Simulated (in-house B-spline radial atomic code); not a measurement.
# Es²⁷⁺: excited configurations in jj coupling

Aim: the energies of several excited configurations of Es²⁷⁺ above a reference configuration, each from its own self-consistent run.

Program: in-house B-spline radial atomic code version 1. Level of theory: Dirac-Hartree-Fock, average of configuration, Fermi nucleus, basis-set limit. These are calculated values, not measurements, unless marked.

## Step 1: The system

```
element       : einsteinium (Z = 99)
charge        : +27
electrons     : 72
configuration : 1s2 2s2 2p6 3s2 3p6 3d10 4s2 4p6 4d10 4f14 5s2 5p6 5d-4
Hamiltonian   : Dirac-Coulomb
nucleus       : Fermi, rms radius 5.850 fm
```

In configurations, a minus sign after the shell means j = l − 1/2 and a plus sign j = l + 1/2; the count of electrons follows.

Input settings:

```ini
Z = 99
electrons = 72.0
configuration = 1s2 2s2 2p6 3s2 3p6 3d10 4s2 4p6 4d10 4f14 5s2 5p6 5d-4
hamiltonian = dirac
method = hf
spin_polarised = False
nucleus = fermi
rms_radius = 5.850476623640732
mass_number = 252
atomic_mass = 252.082979173
speed_of_light = 137.035999084
```

From the earlier run of the reference: total energy -33667.360705 hartree. Levels, eight at most:

| orbital | occupation | energy (eV) | <r> (bohr) |
| --- | --- | --- | --- |
| 4d3/2 | 4 | -1763.62 | 0.3093 |
| 4d5/2 | 6 | -1694.41 | 0.3205 |
| 4f5/2 | 6 | -1293.27 | 0.3021 |
| 4f7/2 | 8 | -1273.90 | 0.3068 |
| 5s1/2 | 2 | -1113.69 | 0.5578 |
| 5p1/2 | 2 | -1032.28 | 0.5700 |
| 5p3/2 | 4 | -914.89 | 0.6284 |
| 5d3/2 | 4 | -791.47 | 0.6572 |

## Step 2: Run with 1s2 2s2 2p6 3s2 3p6 3d10 4s2 4p6 4d-4 4d+5 4f14 5s2 5p6 5d-2 5d+2 7d-1

The settings differ from step 1 so:

```diff
@@ -2,3 +2,3 @@
 electrons = 72.0
-configuration = 1s2 2s2 2p6 3s2 3p6 3d10 4s2 4p6 4d10 4f14 5s2 5p6 5d-4
+configuration = 1s2 2s2 2p6 3s2 3p6 3d10 4s2 4p6 4d-4 4d+5 4f14 5s2 5p6 5d-2 5d+2 7d-1
 hamiltonian = dirac
```

Launch:

```sh
$ python run_scf.py task.json out
```

task.json lists these runs, among others, and the program works through them in turn.

From the run's result record (rounded, not every field):

```text
{
  "status": "converged",
  "scf [iteration, energy, orbital gradient]": [
    [1, -33436.2435525, 5.89],
    [2, -33587.7727886, 2.45],
    [3, -33612.7304864, 0.782],
    [4, -33615.3039163, 0.241],
    [5, -33615.5383326, 0.0905],
    [6, -33615.5808563, 0.00399],
    [7, -33615.5808771, 0.000326],
    [8, -33615.5808775, 1.75e-05],
    [9, -33615.5808775, 3.1e-07]
  ],
  "energy [hartree]": {"total": -33615.5808775, "kinetic": 43023.5727746, "nuclear": -86434.1422142, "coulomb": 10292.2794105, "exact_exchange": -497.290848339},
  "breit [hartree]": {"gaunt": 54.91013, "retardation": -5.721124, "frequency_dependence": -1.438326},
  "qed [hartree]": {"self_energy": 46.99978, "uehling": -13.21241, "wichmann_kroll": 0.7600344},
  "recoil [hartree]": 0.0402115,
  "total_with_corrections [hartree]": -33533.2425836,
  "orbitals [hartree, bohr; first row names the columns]": [
    ["name", "occ", "eps", "<r>"],
    ["1s1/2", 2.0, -5154.5772, 0.012201],
    ["2s1/2", 2.0, -1021.6128, 0.050292],
    ["2p1/2", 2.0, -987.86354, 0.040306],
    ["2p3/2", 4.0, -783.65225, 0.051494],
    ["3s1/2", 2.0, -288.33043, 0.13124],
    ["3p1/2", 2.0, -272.93237, 0.12281],
    ["3p3/2", 4.0, -224.4269, 0.14266],
    ["3d3/2", 4.0, -200.67578, 0.12265],
    ["3d5/2", 6.0, -191.27272, 0.12854],
    ["4s1/2", 2.0, -98.262366, 0.28192],
    ["4p1/2", 2.0, -91.161479, 0.27894],
    ["4p3/2", 4.0, -77.548262, 0.3149],
    ["4d3/2", 4.0, -66.419055, 0.30835],
    ["4d5/2", 5.0, -63.931128, 0.31848],
    ["4f5/2", 6.0, -49.200638, 0.29958],
    ["4f7/2", 8.0, -48.422102, 0.30434],
    ["5s1/2", 2.0, -41.996413, 0.55287],
    ["5p1/2", 2.0, -38.776015, 0.56334],
    ["5p3/2", 4.0, -34.667675, 0.62144],
    ["5d3/2", 2.0, -29.966964, 0.64691],
    ["5d5/2", 2.0, -29.234452, 0.66478],
    ["7d3/2", 1.0, -11.732068, 1.7087]
  ],
  "sum_r [bohr^k]": {"-1": 873.3413, "1": 21.24179, "2": 11.98617},
  "energy_minus_base [hartree]": 51.7798276,
  "energy_minus_base_with_corrections [hartree]": 51.7192987
}
```

Wall time 1.9 s (1 thread, shared host).

energy_minus_base is the energy less that of the reference run.

## Step 3: Run with 1s2 2s2 2p6 3s2 3p6 3d10 4s2 4p6 4d10 4f14 5s2 5p-2 5p+3 5d-2 5d+2 9g+1

The settings differ from step 2 so:

```diff
@@ -2,3 +2,3 @@
 electrons = 72.0
-configuration = 1s2 2s2 2p6 3s2 3p6 3d10 4s2 4p6 4d-4 4d+5 4f14 5s2 5p6 5d-2 5d+2 7d-1
+configuration = 1s2 2s2 2p6 3s2 3p6 3d10 4s2 4p6 4d10 4f14 5s2 5p-2 5p+3 5d-2 5d+2 9g+1
 hamiltonian = dirac
```

Results of the run:

```text
{
  "status": "converged",
  "scf [iteration, energy, orbital gradient]": [
    [1, -33462.2600434, 6.19],
    [2, -33608.6747087, 2.64],
    [3, -33634.5806011, 0.824],
    [4, -33637.1570056, 0.251],
    [5, -33637.3770281, 0.0949],
    [6, -33637.4205536, 0.00337],
    [7, -33637.4205744, 0.000284],
    [8, -33637.4205746, 1.85e-05],
    [9, -33637.4205746, 3.55e-07]
  ],
  "energy [hartree]": {"total": -33637.4205746, "kinetic": 43040.9479739, "nuclear": -86505.042796, "coulomb": 10327.153158, "exact_exchange": -500.478910522},
  "breit [hartree]": {"gaunt": 54.92156, "retardation": -5.72264, "frequency_dependence": -1.433328},
  "qed [hartree]": {"self_energy": 46.9889, "uehling": -13.21087, "wichmann_kroll": 0.7599367},
  "recoil [hartree]": 0.0401698,
  "total_with_corrections [hartree]": -33555.0768536,
  "orbitals [hartree, bohr; first row names the columns]": [
    ["name", "occ", "eps", "<r>"],
    ["1s1/2", 2.0, -5153.8138, 0.012201],
    ["2s1/2", 2.0, -1020.7906, 0.050294],
    ["2p1/2", 2.0, -987.02848, 0.040306],
    ["2p3/2", 4.0, -782.84633, 0.051498],
    ["3s1/2", 2.0, -287.63052, 0.13128],
    ["3p1/2", 2.0, -272.21855, 0.12284],
    ["3p3/2", 4.0, -223.74205, 0.14274],
    ["3d3/2", 4.0, -199.94231, 0.12271],
    ["3d5/2", 6.0, -190.60401, 0.12846],
    ["4s1/2", 2.0, -97.855162, 0.28251],
    ["4p1/2", 2.0, -90.700927, 0.27956],
    ["4p3/2", 4.0, -77.276129, 0.31611],
    ["4d3/2", 4.0, -66.00559, 0.30952],
    ["4d5/2", 6.0, -63.555346, 0.31998],
    ["4f5/2", 6.0, -48.765979, 0.30136],
    ["4f7/2", 8.0, -48.089173, 0.30621],
    ["5s1/2", 2.0, -41.876963, 0.55512],
    ["5p1/2", 2.0, -38.741581, 0.5663],
    ["5p3/2", 3.0, -34.725757, 0.6242],
    ["5d3/2", 2.0, -30.018176, 0.6515],
    ["5d5/2", 2.0, -29.268286, 0.66875],
    ["9g9/2", 1.0, -5.1678037, 3.6922]
  ],
  "sum_r [bohr^k]": {"-1": 874.0574, "1": 23.00481, "2": 23.93432},
  "energy_minus_base [hartree]": 29.9401304,
  "energy_minus_base_with_corrections [hartree]": 29.8850286
}
```

Run time: 2.2 s. Hardware: 1 thread, shared host.

## Step 4: 1s2 2s2 2p6 3s2 3p6 3d10 4s2 4p6 4d10 4f14 5s2 5p-1 5p+4 5d-4 6p-1

The settings differ from step 3 so:

```diff
@@ -2,3 +2,3 @@
 electrons = 72.0
-configuration = 1s2 2s2 2p6 3s2 3p6 3d10 4s2 4p6 4d10 4f14 5s2 5p-2 5p+3 5d-2 5d+2 9g+1
+configuration = 1s2 2s2 2p6 3s2 3p6 3d10 4s2 4p6 4d10 4f14 5s2 5p-1 5p+4 5d-4 6p-1
 hamiltonian = dirac
```

Results of the run:

```text
{
  "status": "converged",
  "scf [iteration, energy, orbital gradient]": [
    [1, -33476.6002599, 19.7],
    [2, -33606.7026852, 3.31],
    [3, -33636.2122698, 2.23],
    [4, -33647.9852429, 1.13],
    [5, -33649.7394656, 0.748],
    [6, -33650.4163113, 0.165],
    [7, -33650.4554837, 0.123],
    [8, -33650.4598317, 0.0538],
    [9, -33650.4608153, 0.0112],
    [10, -33650.4608495, 0.00189],
    [11, -33650.4608501, 0.000218],
    [12, -33650.4608502, 0.000237],
    [13, -33650.4608502, 2.98e-05],
    [14, -33650.4608502, 5.82e-06],
    [15, -33650.4608502, 6.49e-07]
  ],
  "energy [hartree]": {"total": -33650.4608502, "kinetic": 43050.3130203, "nuclear": -86576.2830091, "coulomb": 10377.8504644, "exact_exchange": -502.341325821},
  "breit [hartree]": {"gaunt": 54.93862, "retardation": -5.725988, "frequency_dependence": -1.438984},
  "qed [hartree]": {"self_energy": 46.98668, "uehling": -13.20836, "wichmann_kroll": 0.7597757},
  "recoil [hartree]": 0.0402395,
  "total_with_corrections [hartree]": -33568.1088611,
  "orbitals [hartree, bohr; first row names the columns]": [
    ["name", "occ", "eps", "<r>"],
    ["1s1/2", 2.0, -5153.0627, 0.012201],
    ["2s1/2", 2.0, -1020.0441, 0.050294],
    ["2p1/2", 2.0, -986.28442, 0.040309],
    ["2p3/2", 4.0, -782.08773, 0.051498],
    ["3s1/2", 2.0, -286.92766, 0.13128],
    ["3p1/2", 2.0, -271.49883, 0.12286],
    ["3p3/2", 4.0, -223.04543, 0.14273],
    ["3d3/2", 4.0, -199.26613, 0.12269],
    ["3d5/2", 6.0, -189.87544, 0.12848],
    ["4s1/2", 2.0, -97.187345, 0.2825],
    ["4p1/2", 2.0, -90.023967, 0.27986],
    ["4p3/2", 4.0, -76.616127, 0.31574],
    ["4d3/2", 4.0, -65.384365, 0.3089],
    ["4d5/2", 6.0, -62.849688, 0.32016],
    ["4f5/2", 6.0, -48.108632, 0.3015],
    ["4f7/2", 8.0, -47.402277, 0.30629],
    ["5s1/2", 2.0, -41.224336, 0.55595],
    ["5p1/2", 1.0, -36.051557, 0.52478],
    ["5p3/2", 4.0, -33.95819, 0.6258],
    ["5d3/2", 4.0, -29.331601, 0.65526],
    ["6p1/2", 1.0, -23.414227, 1.0308]
  ],
  "sum_r [bohr^k]": {"-1": 874.777, "1": 20.3477, "2": 9.644159},
  "energy_minus_base [hartree]": 16.8998548,
  "energy_minus_base_with_corrections [hartree]": 16.8530212
}
```

It took 2.2 s on 1 thread, shared host.

## Step 5: Configuration 1s2 2s2 2p6 3s2 3p6 3d10 4s2 4p6 4d10 4f14 5s2 5p6 5d-1 5d+2 8d+1

The settings differ from step 4 so:

```diff
@@ -2,3 +2,3 @@
 electrons = 72.0
-configuration = 1s2 2s2 2p6 3s2 3p6 3d10 4s2 4p6 4d10 4f14 5s2 5p-1 5p+4 5d-4 6p-1
+configuration = 1s2 2s2 2p6 3s2 3p6 3d10 4s2 4p6 4d10 4f14 5s2 5p6 5d-1 5d+2 8d+1
 hamiltonian = dirac
```

Results of the run:

```text
{
  "status": "converged",
  "scf [iteration, energy, orbital gradient]": [
    [1, -33470.5870848, 5.73],
    [2, -33617.2926719, 2.37],
    [3, -33642.4816685, 0.748],
    [4, -33645.0289861, 0.228],
    [5, -33645.2521324, 0.0876],
    [6, -33645.294976, 0.00347],
    [7, -33645.2949993, 0.000328],
    [8, -33645.2949997, 1.85e-05],
    [9, -33645.2949997, 2.89e-07]
  ],
  "energy [hartree]": {"total": -33645.2949997, "kinetic": 43049.3166955, "nuclear": -86535.0494124, "coulomb": 10342.2188304, "exact_exchange": -501.781113154},
  "breit [hartree]": {"gaunt": 54.94372, "retardation": -5.728129, "frequency_dependence": -1.439073},
  "qed [hartree]": {"self_energy": 46.99756, "uehling": -13.21078, "wichmann_kroll": 0.75994},
  "recoil [hartree]": 0.04018952,
  "total_with_corrections [hartree]": -33562.9315673,
  "orbitals [hartree, bohr; first row names the columns]": [
    ["name", "occ", "eps", "<r>"],
    ["1s1/2", 2.0, -5153.5313, 0.012201],
    ["2s1/2", 2.0, -1020.5708, 0.050294],
    ["2p1/2", 2.0, -986.77972, 0.040307],
    ["2p3/2", 4.0, -782.64038, 0.051498],
    ["3s1/2", 2.0, -287.43275, 0.13128],
    ["3p1/2", 2.0, -272.00931, 0.12284],
    ["3p3/2", 4.0, -223.55316, 0.14273],
    ["3d3/2", 4.0, -199.72214, 0.12272],
    ["3d5/2", 6.0, -190.40872, 0.12846],
    ["4s1/2", 2.0, -97.675228, 0.28249],
    ["4p1/2", 2.0, -90.49305, 0.27962],
    ["4p3/2", 4.0, -77.110438, 0.31573],
    ["4d3/2", 4.0, -65.783128, 0.30962],
    ["4d5/2", 6.0, -63.374269, 0.32004],
    ["4f5/2", 6.0, -48.562055, 0.30137],
    ["4f7/2", 8.0, -47.899775, 0.30631],
    ["5s1/2", 2.0, -41.790903, 0.55552],
    ["5p1/2", 2.0, -38.489009, 0.56627],
    ["5p3/2", 4.0, -34.554182, 0.62486],
    ["5d3/2", 1.0, -29.858135, 0.6519],
    ["5d5/2", 2.0, -29.182563, 0.66843],
    ["8d5/2", 1.0, -8.3678167, 2.423]
  ],
  "sum_r [bohr^k]": {"-1": 874.3605, "1": 21.71167, "2": 15.01386},
  "energy_minus_base [hartree]": 22.0657054,
  "energy_minus_base_with_corrections [hartree]": 22.0303149
}
```

It took 1.9 s on 1 thread, shared host.

## Step 6: Energies above the reference

| net move | configuration | energy above the reference (eV) | with Breit, QED, recoil (eV) | largest <r> (bohr) |
| --- | --- | --- | --- | --- |
| 5p1/2 → 6p1/2 | 1s2 2s2 2p6 3s2 3p6 3d10 4s2 4p6 4d10 4f14 5s2 5p-1 5p+4 5d-4 6p-1 | 459.87 | 458.59 | 1.03 |
| 3×5d3/2 → 2×5d5/2, 8d5/2 | 1s2 2s2 2p6 3s2 3p6 3d10 4s2 4p6 4d10 4f14 5s2 5p6 5d-1 5d+2 8d+1 | 600.44 | 599.48 | 2.42 |
| 2×5d3/2, 5p3/2 → 2×5d5/2, 9g9/2 | 1s2 2s2 2p6 3s2 3p6 3d10 4s2 4p6 4d10 4f14 5s2 5p-2 5p+3 5d-2 5d+2 9g+1 | 814.71 | 813.21 | 3.69 |
| 4d5/2, 2×5d3/2 → 2×5d5/2, 7d3/2 | 1s2 2s2 2p6 3s2 3p6 3d10 4s2 4p6 4d-4 4d+5 4f14 5s2 5p6 5d-2 5d+2 7d-1 | 1409.00 | 1407.35 | 1.71 |

**Reading.** At the bottom stands 5p1/2 → 6p1/2 (459.87 eV), at the top 4d5/2, 2×5d3/2 → 2×5d5/2, 7d3/2 (1409.00 eV). 2 of them lie more than 2 % above the ionisation threshold that Koopmans' theorem gives (791.47 eV), where such states can decay by emitting an electron. Two partly filled shells share a symmetry and can mix in the average, which may lower the energy, for: 5p1/2 → 6p1/2; 3×5d3/2 → 2×5d5/2, 8d5/2; 4d5/2, 2×5d3/2 → 2×5d5/2, 7d3/2. These are averages over configurations, without correlation, not spectroscopic levels.
